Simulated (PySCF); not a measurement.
# C₆H₅O₂−: a tour of settings, part 2 of 2

PySCF 2.14.0. Atoms count from 0. Earlier steps stand in the parts before.

### Step 4. TDDFT and polarisability: CAM-B3LYP/def2-SVPD

What the job is given:

```
{"job": {"kind": "uv", "xc": "CAM-B3LYP", "basis": "def2-SVPD", "nstates": 3, "ntriplets": 0, "tda": false}, "charge": -1, "multiplicity": 1}
C     -1.274775     1.572314    -0.506833
C     -0.829989     0.373680    -0.126569
C     -1.755324    -0.789795     0.106575
C      0.542656     0.103047     0.083942
C      1.703720    -0.158746     0.306873
C      3.165783    -0.566393     0.330317
O      3.757974    -0.479472     1.408348
O      3.549221    -0.946213    -0.785618
H     -0.601394     2.396504    -0.671496
H     -2.325403     1.763919    -0.667761
H     -2.790745    -0.513071    -0.090238
H     -1.668238    -1.134828     1.136977
H     -1.477875    -1.620459    -0.542245
```

Level: TDDFT CAM-B3LYP/def2-SVPD, vertical, gas phase, core orbitals frozen in the response.

Log:

```text
coarse grid: 11792 points
cycle   1  E = -381.3067625652  dE =  1.366e+00  |g| = 1.093e+00  |ddm| = 1.053e+01
cycle   2  E = -381.0283495700  dE =  2.784e-01  |g| = 1.670e+00  |ddm| = 3.814e+00
cycle   3  E = -381.5524253748  dE = -5.241e-01  |g| = 1.373e-01  |ddm| = 2.146e+00
cycle   4  E = -381.5564375488  dE = -4.012e-03  |g| = 7.563e-02  |ddm| = 4.644e-01
cycle   5  E = -381.5573960178  dE = -9.585e-04  |g| = 4.106e-02  |ddm| = 1.760e-01
cycle   6  E = -381.5577368267  dE = -3.408e-04  |g| = 5.145e-03  |ddm| = 7.288e-02
cycle   7  E = -381.5577463352  dE = -9.509e-06  |g| = 1.974e-03  |ddm| = 2.123e-02
final grid: 116528 points
cycle   8  E = -381.6444854078  dE = -2.728e-05  |g| = 3.483e-03  |ddm| = 1.248e-01
cycle   9  E = -381.6444827301  dE =  2.678e-06  |g| = 4.920e-03  |ddm| = 1.673e-02
cycle  10  E = -381.6444884955  dE = -5.765e-06  |g| = 6.528e-04  |ddm| = 8.085e-03
cycle  11  E = -381.6444885910  dE = -9.547e-08  |g| = 2.245e-04  |ddm| = 1.644e-03
cycle  12  E = -381.6444886016  dE = -1.063e-08  |g| = 1.112e-04  |ddm| = 8.043e-04
cycle  13  E = -381.6444886044  dE = -2.753e-09  |g| = 1.997e-05  |ddm| = 2.366e-04
cycle  14  E = -381.6444886045  dE = -1.281e-10  |g| = 1.522e-05  |ddm| = 9.830e-05
converged SCF energy = -381.6444886045

Static polarisability (au): isotropic 93.183, principal 70.081 73.336 136.132

Singlet excitations
state   eV       nm        f      main configurations
  1   4.7915    258.8   0.27837   H->L 0.87
  2   4.9501    250.5   0.00085   H->L+4 0.64, H->L+2 0.20
  3   5.1893    238.9   0.00041   H-4->L 0.87
```

Run time: 30 s. Hardware: 1 thread of Intel Xeon Platinum 8488C, shared host; peak memory 0.98 GiB.

This run: HOMO -3.39 eV, LUMO 3.86 eV; lowest singlet 4.79 eV.

### Step 5. NMR shieldings: HF/3-21G

Same as in step 4 but for these lines:

```diff
@@ -1,2 +1,2 @@
-{"job": {"kind": "uv", "xc": "CAM-B3LYP", "basis": "def2-SVPD", "nstates": 3, "ntriplets": 0, "tda": false}, "charge": -1, "multiplicity": 1}
+{"job": {"kind": "nmr", "xc": "HF", "basis": "3-21G", "pop": true, "scf": {"guess": "atom"}}, "charge": -1, "multiplicity": 1}
 C     -1.274775     1.572314    -0.506833
```

With the program's defaults for keys left out, this is: GIAO HF/3-21G NMR shielding, non-relativistic, gas phase.

Log:

```text
final grid: 116528 points
cycle   1  E = -377.4659619274  dE =  3.250e+00  |g| = 9.018e-01  |ddm| = 4.049e+00
cycle   2  E = -377.6062960698  dE = -1.403e-01  |g| = 5.198e-01  |ddm| = 2.293e+00
cycle   3  E = -377.6515903801  dE = -4.529e-02  |g| = 7.501e-02  |ddm| = 6.043e-01
cycle   4  E = -377.6535591195  dE = -1.969e-03  |g| = 2.927e-02  |ddm| = 2.669e-01
cycle   5  E = -377.6538075117  dE = -2.484e-04  |g| = 9.608e-03  |ddm| = 5.457e-02
cycle   6  E = -377.6538396087  dE = -3.210e-05  |g| = 2.868e-03  |ddm| = 1.906e-02
cycle   7  E = -377.6538447608  dE = -5.152e-06  |g| = 9.038e-04  |ddm| = 7.135e-03
cycle   8  E = -377.6538454464  dE = -6.856e-07  |g| = 4.540e-04  |ddm| = 2.506e-03
cycle   9  E = -377.6538455922  dE = -1.458e-07  |g| = 1.672e-04  |ddm| = 1.272e-03
cycle  10  E = -377.6538456313  dE = -3.908e-08  |g| = 9.982e-05  |ddm| = 5.890e-04
cycle  11  E = -377.6538456430  dE = -1.169e-08  |g| = 5.085e-05  |ddm| = 2.876e-04
cycle  12  E = -377.6538456469  dE = -3.862e-09  |g| = 1.515e-05  |ddm| = 2.095e-04
cycle  13  E = -377.6538456471  dE = -2.497e-10  |g| = 6.142e-06  |ddm| = 5.075e-05
converged SCF energy = -377.6538456471

GIAO shielding tensors (ppm)
atom      isotropic    diamagn.    paramagn.     s11        s22        s33       span
  0 C      107.948     253.729    -145.781      2.301    141.849    179.694    177.393
  1 C       87.943     241.733    -153.789    -29.825    100.723    192.932    222.756
  2 C      189.679     244.079     -54.400    174.606    182.038    212.392     37.786
  3 C      151.109     276.934    -125.825     69.103     89.914    294.309    225.206
  4 C      106.624     288.517    -181.893     37.090     63.152    219.631    182.541
  5 C       62.300     230.785    -168.485    -46.841    107.168    126.572    173.413
  6 O       37.142     402.159    -365.017   -157.409    -23.562    292.398    449.807
  7 O       23.304     406.182    -382.878   -184.689    -16.760    271.361    456.051
  8 H       28.557      31.754      -3.197     24.986     26.740     33.945      8.959
  9 H       28.827      32.661      -3.834     25.608     27.771     33.103      7.495
 10 H       32.408      32.387       0.022     28.085     30.987     38.154     10.069
 11 H       31.796      30.049       1.747     27.725     30.461     37.201      9.476
 12 H       31.647      29.882       1.765     27.501     30.470     36.970      9.469
```

Wall time 2.6 s (1 thread of Intel Xeon Platinum 8488C, shared host); peak memory 0.58 GiB.

Shifts follow as δ = σ(reference) − σ, with reference shieldings (ppm) from runs at the same level and on the same kind of geometry: ¹H TMS 33.88, ¹³C TMS 215.0, ¹⁷O H2O 340.7. The references are single molecules in the gas phase, so shifts against H2O, NH3, PH3, H3PO4 or CFCl3 are not on the usual liquid scales and can be off by tens of ppm. Atoms listed in one row are averaged.

| atoms | environment | σ (ppm) | δ (ppm) |
| --- | --- | --- | --- |
| C5 | carboxylate carbon | 62.3 | 152.7 |
| C1 | fully substituted alkene carbon | 87.9 | 127.1 |
| C4 | alkyne carbon | 106.6 | 108.4 |
| C0 | terminal =CH2 carbon | 107.9 | 107.1 |
| C3 | alkyne carbon | 151.1 | 63.9 |
| C2 | allylic methyl carbon | 189.7 | 25.4 |
| H8 | hydrogen on a terminal =CH2 carbon | 28.56 | 5.32 |
| H9 | hydrogen on a terminal =CH2 carbon | 28.83 | 5.05 |
| H10, H11, H12 | hydrogen on an allylic methyl carbon | 31.95 | 1.93 |
| O7 | carboxylate oxygen | 23.3 | 317.4 |
| O6 | carboxylate oxygen | 37.1 | 303.6 |

Charges from the same density, by scheme (e):

| atoms | Mulliken | IAO | Hirshfeld | ESP fit |
| --- | --- | --- | --- | --- |
| C0 | -0.42 | -0.34 | -0.14 | -0.73 |
| C1 | 0.00 | 0.04 | 0.02 | 0.45 |
| C2 | -0.59 | -0.39 | -0.08 | -0.55 |
| C3 | -0.29 | -0.15 | -0.13 | -0.30 |
| C4 | -0.06 | -0.08 | -0.08 | -0.16 |
| C5 | 0.88 | 0.56 | 0.18 | 0.99 |
| O6 | -0.76 | -0.65 | -0.47 | -0.82 |
| O7 | -0.75 | -0.65 | -0.47 | -0.81 |

Mayer bond orders: C0–C1 1.83, C1–C2 0.95, C1–C3 0.94, C3–C4 3.23, C4–C5 0.63, C5–O6 1.56, C5–O7 1.57.

### Step 6. Ultraviolet spectrum: PBE0/aug-pcSseg-1

Same as in step 5 but for these lines:

```diff
@@ -1,2 +1,2 @@
-{"job": {"kind": "nmr", "xc": "HF", "basis": "3-21G", "pop": true, "scf": {"guess": "atom"}}, "charge": -1, "multiplicity": 1}
+{"job": {"kind": "uv", "xc": "PBE0", "basis": "aug-pcSseg-1", "nstates": 25, "ntriplets": 2, "tda": true, "grid": 3}, "charge": -1, "multiplicity": 1}
 C     -1.274775     1.572314    -0.506833
```

Level: TDA PBE0/aug-pcSseg-1, vertical, gas phase, core orbitals frozen in the response.

Log:

```text
coarse grid: 11792 points
cycle   1  E = -381.3092724763  dE =  1.297e+00  |g| = 1.091e+00  |ddm| = 8.762e+00
cycle   2  E = -376.2292235121  dE =  5.080e+00  |g| = 3.211e+00  |ddm| = 8.324e+02
cycle   3  E = -381.3407933907  dE = -5.112e+00  |g| = 8.007e-01  |ddm| = 8.325e+02
cycle   4  E = -381.5191698977  dE = -1.784e-01  |g| = 3.591e-01  |ddm| = 1.676e+00
cycle   5  E = -381.5321739749  dE = -1.300e-02  |g| = 2.696e-01  |ddm| = 1.248e+00
cycle   6  E = -381.5514982394  dE = -1.932e-02  |g| = 5.751e-02  |ddm| = 6.171e-01
cycle   7  E = -381.5520732335  dE = -5.750e-04  |g| = 3.037e-02  |ddm| = 1.781e-01
cycle   8  E = -381.5522891562  dE = -2.159e-04  |g| = 6.270e-03  |ddm| = 8.271e-02
cycle   9  E = -381.5522955369  dE = -6.381e-06  |g| = 3.880e-03  |ddm| = 2.341e-02
cycle  10  E = -381.5522979940  dE = -2.457e-06  |g| = 1.511e-03  |ddm| = 7.806e-03
final grid: 161912 points
cycle  11  E = -381.6226275825  dE = -1.535e-05  |g| = 1.218e-02  |ddm| = 3.240e-01
cycle  12  E = -381.6225686268  dE =  5.896e-05  |g| = 2.096e-02  |ddm| = 5.772e-02
cycle  13  E = -381.6226557972  dE = -8.717e-05  |g| = 2.858e-03  |ddm| = 3.350e-02
cycle  14  E = -381.6226574477  dE = -1.650e-06  |g| = 6.169e-04  |ddm| = 5.023e-03
cycle  15  E = -381.6226575138  dE = -6.617e-08  |g| = 1.629e-04  |ddm| = 1.353e-03
cycle  16  E = -381.6226575197  dE = -5.850e-09  |g| = 5.217e-05  |ddm| = 6.877e-04
cycle  17  E = -381.6226575202  dE = -5.576e-10  |g| = 2.445e-05  |ddm| = 2.240e-04
converged SCF energy = -381.6226575202

Static polarisability (au): isotropic 99.515, principal 73.502 76.577 148.467

Singlet excitations
state   eV       nm        f      main configurations
  1   3.5877    345.6   0.00297   H->L 0.97
  2   3.9703    312.3   0.00355   H->L+1 0.97
  3   4.0116    309.1   0.19010   H->L+2 0.94
  4   4.2190    293.9   0.00385   H-1->L 0.96
  5   4.2818    289.6   0.00508   H->L+3 0.94
  6   4.3062    287.9   0.00006   H-2->L 0.95
  7   4.3588    284.4   0.00703   H-1->L+2 0.88
  8   4.3998    281.8   0.00051   H-2->L+2 0.92
  9   4.5806    270.7   0.00310   H-1->L+1 0.87, H->L+4 0.10
 10   4.6124    268.8   0.03553   H->L+4 0.84, H-1->L+1 0.10
 11   4.6800    264.9   0.00145   H-2->L+1 0.97
 12   4.7237    262.5   0.00071   H->L+5 0.50, H->L+9 0.29, H->L+11 0.10
 13   4.8097    257.8   0.00003   H->L+5 0.47, H->L+9 0.25, H->L+11 0.12
 14   4.8808    254.0   0.00507   H-1->L+3 0.94
 15   4.9161    252.2   0.00036   H-4->L+2 0.81, H-4->L+4 0.09
 16   4.9378    251.1   0.00143   H-3->L 0.94
 17   4.9612    249.9   0.00004   H-2->L+3 0.93
 18   5.0627    244.9   0.00195   H->L+6 0.73, H->L+7 0.17
 19   5.1518    240.7   0.00078   H-1->L+4 0.92
 20   5.2258    237.3   0.00655   H-4->L 0.69, H-2->L+4 0.26
 21   5.2373    236.7   0.00454   H-2->L+4 0.67, H-4->L 0.27
 22   5.2575    235.8   0.00017   H->L+7 0.72, H->L+6 0.16
 23   5.3218    233.0   0.00007   H-1->L+5 0.51, H-1->L+9 0.27, H-1->L+11 0.09
 24   5.3573    231.4   0.00605   H-3->L+1 0.93
 25   5.3937    229.9   0.02242   H-1->L+5 0.24, H-3->L+2 0.23, H-1->L+9 0.18

Triplet excitations (Tamm-Dancoff, eV): 3.0578 3.5789
```

Wall time 52 s (1 thread of Intel Xeon Platinum 8488C, shared host); peak memory 1.1 GiB.

This run: HOMO -2.00 eV, LUMO 2.15 eV; lowest singlet 3.59 eV.

### Step 7. Side by side: electronic excitations

Excitations and ground-state properties, with basis size and wall time:

| run | lowest singlet (eV) | brightest (eV) | f | gap (eV) | α (Å³) | functions | time |
| --- | --- | --- | --- | --- | --- | --- | --- |
| CAM-B3LYP/def2-SVP | 4.65 | 4.65 | 0.226 | 7.00 | 10.95 | 137 | 17 s |
| CAM-B3LYP/def2-SVPD | 4.79 | 4.79 | 0.278 | 7.25 | 13.81 | 206 | 30 s |
| PBE0/aug-pcSseg-1 | 3.59 | 4.01 | 0.190 | 4.14 | 14.75 | 253 | 52 s |

### Step 8. Summary of results

This closing draws on all 2 parts.

| quantity | value |
| --- | --- |
| lowest singlet (CAM-B3LYP/def2-SVP) | 4.65 eV (266 nm), f = 0.226 |
| lowest triplet | 3.26 eV |
| largest coupling of the table (B97-D/IGLO-II) | ¹J(C,C) C3–C4, 158.8 Hz |
| ¹³C shifts against TMS (HF/3-21G) | 152.7, 127.1, 108.4, 107.1, 63.9, 25.4 ppm |
| ¹H shifts against TMS (HF/3-21G, means over atoms taken as alike) | 5.32, 5.05, 1.93 ppm |
| ¹⁷O shifts against H2O (HF/3-21G) | 317.4, 303.6 ppm |
| range of the lowest singlet | 3.59 to 4.79 eV |

What this shows: Single values in the summary come from the first sound run of each kind (CAM-B3LYP/def2-SVP; B97-D/IGLO-II; HF/3-21G), which need not be the best level. The first singlet state (HOMO→LUMO 0.91) lies at 4.65 eV and is bright. The lowest triplet lies 1.39 eV below the lowest singlet (triplets in Tamm-Dancoff, singlets in full TDDFT). The lowest singlet lies above −ε(HOMO); no detachment energy was computed, so the anion's states may not be bound. In the run at B97-D/IGLO-II, the largest coupling of the table is C3–C4, 158.8 Hz, of which the Fermi-contact term gives 155.4 Hz. The lowest singlet runs from 3.59 eV (PBE0/aug-pcSseg-1) to 4.79 eV (CAM-B3LYP/def2-SVPD), while the orbital gap spans 4.14 to 7.25 eV. Some runs use the Tamm-Dancoff approximation and others full TDDFT, which shifts states apart from functional and basis. The lowest state need not be the same one in every run. The runs solved for a few states only, so the brightest column depends on that window.
